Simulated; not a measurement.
# MgCd3: the cost of one run

Computed with an electronic-structure code (DFT PBE, scalar-relativistic, plane waves, PAW, unless a step's input says otherwise).

**1. Starting point**

Symmetry: P-6m2, No. 187, hexagonal system. The conventional cell has a = 3.135 Å, b = 3.135 Å, c = 10.038 Å, α = 90.00°, β = 90.00°, γ = 120.00°. Around Mg (site symmetry -6m2) lie 6 Cd at 3.08 Å and 6 Mg at 3.13 Å. Around Cd (site symmetry -6m2) lie 12 Cd at 3.11 to 3.13 Å. Cd (site symmetry 3m) is surrounded by 3 Mg at 3.08 Å and 9 Cd at 3.11 to 3.13 Å.

Structure file:

```
CELL_PARAMETERS angstrom
3.13458 0.00000 0.00000
-1.56729 2.71463 0.00000
0.00000 0.00000 10.03841
ATOMIC_POSITIONS crystal
Mg 0.00000 0.00000 0.50000
Cd 0.00000 0.00000 0.00000
Cd 0.66667 0.33333 0.74779
Cd 0.66667 0.33333 0.25221
```

The structure comes from the Materials Project (structure only).

**2. Another functional, on a distorted cell: LDA**

Against the listed cell: strain xx, yy, zz, yz, xz, xy = +2.9, +2.9, +8.9, +0.0, +0.0, +0.0 %; atoms moved by 0.10 Å root mean square, at most 0.14 Å.

The input, input.yaml:

```yaml
crystal:
  lattice:
    - [3.2249812364, 0.0, 0.0]
    - [-1.6124906182, 2.7929156775, 0.0]
    - [0.0, 0.0, 10.9302217564]
  atoms:
    - { symbol: Mg, position: [0.0, 0.0, 0.5] }
    - { symbol: Cd, position: [0.0, 0.0, 0.0] }
    - { symbol: Cd, position: [0.66666667, 0.33333333, 0.7618744843] }
    - { symbol: Cd, position: [0.66666667, 0.33333333, 0.2381255157] }
basis:
  ecutwfc: 420
kpoints:
  mp_grid: { grid: [15, 15, 4] }
hamiltonian:
  xc: lda
scf:
  occupations: { method: gaussian, width: 0.1 }
output:
  forces: true
  stress: true
  eigenvalues: true
```

**Question.** How long does this run take on 1 thread of an Arm CPU, shared host, and how much memory does it need?

About 41 s, with a peak of 0.46 GiB.
